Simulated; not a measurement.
**NiO, 4 atoms: a single-point run on CPU cores**

Wanted: the ground state of NiO in a cell of 4 atoms at the typed geometry; the run's time is noted too.

Method: run time, single point, PBE, PAW, in the program early development.

## (1) The starting structure

Symmetry: Fm-3m, No. 225, cubic system. The conventional cell has a = 4.170 Å, b = 4.170 Å, c = 4.170 Å, α = 90.00°, β = 90.00°, γ = 90.00°. Around Ni (site symmetry m-3m) lie 6 O at 2.08 Å. O (site symmetry m-3m) is surrounded by 6 Ni at 2.08 Å.

Coordinates:

```cif
data_structure
_symmetry_space_group_name_H-M 'P 1'
_symmetry_Int_Tables_number 1
_cell_length_a 5.1072
_cell_length_b 5.1072
_cell_length_c 5.1072
_cell_angle_alpha 33.557
_cell_angle_beta 33.557
_cell_angle_gamma 33.557
_cell_volume 36.26
loop_
_atom_site_label
_atom_site_type_symbol
_atom_site_fract_x
_atom_site_fract_y
_atom_site_fract_z
_atom_site_occupancy
Ni1 Ni 0.00000 0.00000 0.00000 1
Ni2 Ni 0.50000 0.50000 0.50000 1
O1 O 0.25000 0.25000 0.25000 1
O2 O 0.75000 0.75000 0.75000 1
```

## (2) Running it

input.yaml

```yaml
crystal:
  lattice: [[4.17,2.085,2.085],[2.085,4.17,2.085],[2.085,2.085,4.17]]
  atoms:
    - { symbol: Ni, position: [0, 0, 0], spin: 1.7 }
    - { symbol: Ni, position: [0.5, 0.5, 0.5], spin: -1.7 }
    - { symbol: O, position: [0.25, 0.25, 0.25], spin: 0 }
    - { symbol: O, position: [0.75, 0.75, 0.75], spin: 0 }
kpoints: { mp_grid: { grid: [4, 4, 4] } }
hamiltonian: { xc: pbe, pseudopotentials: { kind: paw, source: dft } }
magnetization: { spin_polarized: true }
scf: { occupations: { method: fixed } }
```

Run with:

```console
dft run input --backend cpu --progress --threads 11 --events-out ev
```

Output is read from the event file ev (JSON lines; wall_s counts from the launch). This is an excerpt: events on set-up of hardware, phases and memory, routine notices, empty fields, the tables of k points, levels and occupations and some bookkeeping fields are left out, and numbers are rounded. The stream was stored slimmed: long arrays are kept only as their count, sum of squares and largest size, and of events that repeat many times not all were kept.

ev:

```text
{"event":"step_started","wall_s":0.085,"data":{"kind":"scf"}}
{"event":"scf_started","wall_s":0.185,"data":{"index":0,"role":"production"}}
{"event":"scf_iter","wall_s":1.350,"data":{"iter":1,"output_side_evaluated":false,"harris_foulkes_ev":-12817.487441,"e_count_term_ev":0.0,"delta":0.225395,"dr2_ev":46.708181,"dr2_mag_ev":4.387912,"dr2_mag_gated":true,"dr2_onsite_ev":0.854205,"dr2_onsite_gated":true,"dr2_pauli_tau_gated":false,"ethr_ev":0.09764,"mixer_reset":false,"mag_mub":0.0,"minority_exchange_residual_ev":0.0,"beta_mag":0.3,"m_abs_mub":1.089096,"dr2_mag_threshold_ev":2.382e-08,"dr2_mag_threshold_reading_ev":4.387912}}
{"event":"scf_iter","wall_s":1.687,"data":{"iter":2,"output_side_evaluated":false,"harris_foulkes_ev":-12817.536341,"e_count_term_ev":0.0,"abs_delta_harris_foulkes_plus_count_term_ev":0.0489,"delta":0.171852,"dr2_ev":27.910428,"dr2_mag_ev":0.820488,"dr2_mag_gated":true,"dr2_onsite_ev":3.456626,"dr2_onsite_gated":true,"dr2_pauli_tau_gated":false,"band_drift_ev":8.105223,"ethr_ev":0.09731,"mixer_reset":false,"mag_mub":0.0,"minority_exchange_residual_ev":0.0,"beta_mag":1.0,"m_abs_mub":3.212577,"dr2_mag_threshold_ev":1.517e-08,"dr2_mag_threshold_reading_ev":0.820488}}
{"event":"scf_iter","wall_s":2.165,"data":{"iter":3,"output_side_evaluated":false,"harris_foulkes_ev":-12811.658151,"e_count_term_ev":0.0,"abs_delta_harris_foulkes_plus_count_term_ev":5.87819,"delta":0.04242,"dr2_ev":1.001686,"dr2_mag_ev":0.01577,"dr2_mag_gated":true,"dr2_onsite_ev":0.778893,"dr2_onsite_gated":true,"dr2_pauli_tau_gated":false,"band_drift_ev":3.795896,"ethr_ev":0.002092,"mixer_reset":false,"mag_mub":0.0,"minority_exchange_residual_ev":0.0,"beta_mag":0.3,"m_abs_mub":3.069718,"period2_ratio":0.351044,"dr2_mag_threshold_ev":2.239e-08,"dr2_mag_threshold_reading_ev":0.01577}}
{"event":"scf_iter","wall_s":2.575,"data":{"iter":4,"output_side_evaluated":false,"harris_foulkes_ev":-12811.957013,"e_count_term_ev":0.0,"abs_delta_harris_foulkes_plus_count_term_ev":0.298862,"delta":0.04321,"dr2_ev":1.720885,"dr2_mag_ev":0.143949,"dr2_mag_gated":true,"dr2_onsite_ev":0.285185,"dr2_onsite_gated":true,"dr2_pauli_tau_gated":false,"band_drift_ev":1.176267,"ethr_ev":0.002087,"mixer_reset":false,"mag_mub":0.0,"minority_exchange_residual_ev":0.0,"beta_mag":0.3,"m_abs_mub":2.729952,"period2_ratio":1.602781,"dr2_mag_threshold_ev":2.185e-08,"dr2_mag_threshold_reading_ev":0.143949}}
{"event":"scf_iter","wall_s":2.798,"data":{"iter":5,"output_side_evaluated":false,"harris_foulkes_ev":-12811.720864,"e_count_term_ev":0.0,"abs_delta_harris_foulkes_plus_count_term_ev":0.236148,"delta":0.0124,"dr2_ev":0.03348,"dr2_mag_ev":0.004857,"dr2_mag_gated":true,"dr2_onsite_ev":0.166255,"dr2_onsite_gated":true,"dr2_pauli_tau_gated":false,"band_drift_ev":0.576016,"ethr_ev":0.002087,"mixer_reset":false,"mag_mub":0.0,"minority_exchange_residual_ev":0.0,"beta_mag":0.3,"m_abs_mub":2.969343,"period2_ratio":0.186558,"dr2_mag_threshold_ev":2.023e-08,"dr2_mag_threshold_reading_ev":0.004857}}
{"event":"scf_iter","wall_s":3.315,"data":{"iter":6,"output_side_evaluated":false,"harris_foulkes_ev":-12811.766603,"e_count_term_ev":0.0,"abs_delta_harris_foulkes_plus_count_term_ev":0.04574,"delta":0.007664,"dr2_ev":0.04424,"dr2_mag_ev":0.003887,"dr2_mag_gated":true,"dr2_onsite_ev":0.08832,"dr2_onsite_gated":true,"dr2_pauli_tau_gated":false,"band_drift_ev":0.265312,"ethr_ev":6.975e-05,"mixer_reset":true,"mag_mub":0.0,"minority_exchange_residual_ev":0.0,"beta_mag":0.3,"m_abs_mub":2.958177,"dr2_mag_threshold_ev":2.002e-08,"dr2_mag_threshold_reading_ev":0.003887}}
{"event":"scf_iter","wall_s":3.683,"data":{"iter":7,"output_side_evaluated":false,"harris_foulkes_ev":-12811.788027,"e_count_term_ev":0.0,"abs_delta_harris_foulkes_plus_count_term_ev":0.02142,"delta":0.006333,"dr2_ev":0.02204,"dr2_mag_ev":0.007292,"dr2_mag_gated":true,"dr2_onsite_ev":0.05196,"dr2_onsite_gated":true,"dr2_pauli_tau_gated":false,"band_drift_ev":0.258787,"ethr_ev":6.975e-05,"mixer_reset":false,"mag_mub":0.0,"minority_exchange_residual_ev":0.0,"beta_mag":0.357563,"m_abs_mub":3.035042,"dr2_mag_threshold_ev":2.003e-08,"dr2_mag_threshold_reading_ev":0.007292}}
{"event":"scf_iter","wall_s":4.053,"data":{"iter":8,"output_side_evaluated":false,"harris_foulkes_ev":-12811.8024,"e_count_term_ev":0.0,"abs_delta_harris_foulkes_plus_count_term_ev":0.01437,"delta":0.00413,"dr2_ev":0.01142,"dr2_mag_ev":0.001867,"dr2_mag_gated":true,"dr2_onsite_ev":0.02159,"dr2_onsite_gated":true,"dr2_pauli_tau_gated":false,"band_drift_ev":0.169804,"ethr_ev":4.592e-05,"mixer_reset":false,"mag_mub":0.0,"minority_exchange_residual_ev":0.0,"beta_mag":0.36931,"m_abs_mub":3.0095,"period2_ratio":0.09189,"dr2_mag_threshold_ev":2.038e-08,"dr2_mag_threshold_reading_ev":0.001867}}
{"event":"scf_iter","wall_s":4.282,"data":{"iter":9,"output_side_evaluated":false,"harris_foulkes_ev":-12811.8153,"e_count_term_ev":0.0,"abs_delta_harris_foulkes_plus_count_term_ev":0.0129,"delta":0.002348,"dr2_ev":0.0003074,"dr2_mag_ev":0.001765,"dr2_mag_gated":true,"dr2_onsite_ev":0.001274,"dr2_onsite_gated":true,"dr2_pauli_tau_gated":false,"band_drift_ev":0.07749,"ethr_ev":2.38e-05,"mixer_reset":false,"mag_mub":0.0,"minority_exchange_residual_ev":0.0,"beta_mag":0.585432,"m_abs_mub":3.062992,"period2_ratio":0.28213,"dr2_mag_threshold_ev":2.094e-08,"dr2_mag_threshold_reading_ev":0.001765}}
{"event":"scf_iter","wall_s":4.695,"data":{"iter":10,"output_side_evaluated":false,"harris_foulkes_ev":-12811.816478,"e_count_term_ev":0.0,"abs_delta_harris_foulkes_plus_count_term_ev":0.001178,"delta":0.001331,"dr2_ev":0.0008253,"dr2_mag_ev":0.0002928,"dr2_mag_gated":true,"dr2_onsite_ev":7.557e-05,"dr2_onsite_gated":true,"dr2_pauli_tau_gated":false,"band_drift_ev":0.02953,"ethr_ev":6.404e-07,"mixer_reset":false,"mag_mub":0.0,"minority_exchange_residual_ev":0.0,"beta_mag":0.579528,"m_abs_mub":3.078833,"period2_ratio":1.116142,"dr2_mag_threshold_ev":2.152e-08,"dr2_mag_threshold_reading_ev":0.0002928}}
{"event":"scf_iter","wall_s":4.976,"data":{"iter":11,"output_side_evaluated":false,"harris_foulkes_ev":-12811.816305,"e_count_term_ev":0.0,"abs_delta_harris_foulkes_plus_count_term_ev":0.0001728,"delta":0.0001756,"dr2_ev":3.423e-06,"dr2_mag_ev":9.143e-06,"dr2_mag_gated":true,"dr2_onsite_ev":1.538e-05,"dr2_onsite_gated":true,"dr2_pauli_tau_gated":false,"band_drift_ev":0.0359,"ethr_ev":6.404e-07,"mixer_reset":false,"mag_mub":0.0,"minority_exchange_residual_ev":0.0,"beta_mag":0.789764,"m_abs_mub":3.078812,"period2_ratio":1.153836,"dr2_mag_threshold_ev":2.173e-08,"dr2_mag_threshold_reading_ev":9.143e-06}}
{"event":"scf_iter","wall_s":5.357,"data":{"iter":12,"output_side_evaluated":false,"harris_foulkes_ev":-12811.816307,"e_count_term_ev":0.0,"abs_delta_harris_foulkes_plus_count_term_ev":1.853e-06,"delta":4.186e-05,"dr2_ev":6.696e-07,"dr2_mag_ev":2.845e-07,"dr2_mag_gated":true,"dr2_onsite_ev":8.812e-07,"dr2_onsite_gated":true,"dr2_pauli_tau_gated":false,"band_drift_ev":0.001662,"ethr_ev":7.131e-09,"mixer_reset":false,"mag_mub":0.0,"minority_exchange_residual_ev":0.0,"beta_mag":0.785134,"m_abs_mub":3.079324,"period2_ratio":1.14561,"dr2_mag_threshold_ev":2.177e-08,"dr2_mag_threshold_reading_ev":2.845e-07}}
{"event":"scf_iter","wall_s":5.754,"data":{"iter":13,"output_side_evaluated":false,"harris_foulkes_ev":-12811.816307,"e_count_term_ev":0.0,"abs_delta_harris_foulkes_plus_count_term_ev":5.646e-08,"delta":1.498e-05,"dr2_ev":1.634e-07,"dr2_mag_ev":2.518e-08,"dr2_mag_gated":true,"dr2_onsite_ev":1.535e-08,"dr2_onsite_gated":true,"dr2_pauli_tau_gated":false,"band_drift_ev":0.000618,"ethr_ev":1.395e-09,"mixer_reset":false,"mag_mub":0.0,"minority_exchange_residual_ev":0.0,"beta_mag":0.79918,"m_abs_mub":3.079522,"period2_ratio":1.089333,"dr2_mag_threshold_ev":2.178e-08,"dr2_mag_threshold_reading_ev":2.518e-08}}
{"event":"scf_iter","wall_s":6.677,"data":{"iter":14,"free_energy_ev":-12811.816307,"output_side_evaluated":true,"harris_foulkes_ev":-12811.816307,"e_count_term_ev":0.0,"abs_delta_harris_foulkes_plus_count_term_ev":2.756e-08,"delta":6.04e-07,"dr2_ev":7.042e-11,"dr2_mag_ev":9.237e-11,"dr2_mag_gated":true,"dr2_onsite_ev":1.507e-09,"dr2_onsite_gated":true,"dr2_pauli_tau_gated":false,"band_drift_ev":0.0004033,"ethr_ev":3.405e-10,"mixer_reset":false,"mag_mub":0.0,"minority_exchange_residual_ev":0.0,"m_abs_mub":3.0795,"dr2_mag_threshold_ev":2.178e-08,"dr2_mag_threshold_reading_ev":9.237e-11}}
{"event":"scf_done","wall_s":6.677,"data":{"n_iterations":14,"n_hpsi":19079,"n_hpsi_bands":1860,"free_energy_ev":-12811.816307,"lagrangian_ev":-12811.816307,"components":{"e_band":-635.735378,"e_kinetic":1869.184791,"e_local":-8845.237227,"e_nonlocal":1269.867248,"e_hartree":2957.880322,"e_xc":-499.445598,"e_vxc":-647.916858,"e_exx":0.0,"e_hubbard":0.0,"e_vhub":0.0,"e_paw":-3051.65292,"e_vpaw":-197.393745,"e_augmentation_tail":-8.077e-05,"e_vtau":0.0,"e_constraint_dc":0.0,"e_ewald":-6512.412843,"e_disp":0.0,"e_smearing":0.0,"e_veff_alias":-7.276e-12,"e_penalty":0.0},"n_electrons":48.0,"spin_occupation_sums":[24.0,24.0],"spin_contamination":1.577734,"fermi_energy_ev":14.262105,"magnetization_mub":0.0,"absolute_magnetization_mub":3.0795,"site_moments_mub":[1.39153,-1.39153,0.0,0.0],"missing_band_search":"by_band_table","greatest_one_centre_occupation":{"electrons":0.989041,"limit":2.0,"site":1,"element":"Ni","l":0},"post_processed":false,"stopped_at_budget":false,"ns_held":false,"mixing_algorithm":"MSR1","dielectric_reading":{"verdict":"not_negative","readings":[{"re":0.786624,"abs_im":0.0,"n_memories":4},{"re":0.548527,"abs_im":0.0,"n_memories":5},{"re":0.70545,"abs_im":0.0,"n_memories":6},{"re":0.721794,"abs_im":0.0,"n_memories":7}],"read_at":"this_close"}}}
{"event":"finished","wall_s":6.679,"data":{"n_iterations":14,"converged":true,"free_energy_ev":-12811.816307,"memory":{"peak_rss_gib":0.796448}}}
{"event":"step_finished","wall_s":6.691,"data":{"kind":"scf"}}
```

Wall time 6.8 s (11 threads of Arm Neoverse V2 (Grace), shared host); peak memory 0.91 GiB. 

## (3) Read from the stream

Residual in the first SCF:

pass, log10 dr2 and a bar:
```
        1        1.7 ##############################
        2        1.4 #############################
        3        0.0 ##########################
        4        0.2 ##########################
        5       -1.5 ######################
        6       -1.4 ######################
        7       -1.7 ######################
        8       -1.9 #####################
        9       -3.5 #################
       10       -3.1 ##################
       11       -5.5 ############
       12       -6.2 ##########
       13       -6.8 #########
       14      -10.2
```

Where the time went, from the events:

```csv
stage,seconds,share (%)
start-up,0.18,3
first SCF,6.5,97
all after it,0.014,0
```

## (4) Outcome

| quantity | value |
| --- | --- |
| time per pass of the first SCF | 0.46 s |
| free energy | -12811.8163 eV (-3202.9541 eV/atom) |
| electrons solved for | 48 |
| SCF passes in all | 14 |
| total and absolute magnetisation | 0.00, 3.08 μB |
| site moments | Ni -1.39 to +1.39, O +0.00 μB |
| wall time | 6.8 s (11 threads of Arm Neoverse V2 (Grace), shared host) |

**Reading.** The largest share of the engine's clock (97 %) was the first SCF. The state found has moments that cancel. Another start could end lower. The k sampling stands for a supercell only 10 Å thick at its thinnest, so the values belong to these settings.
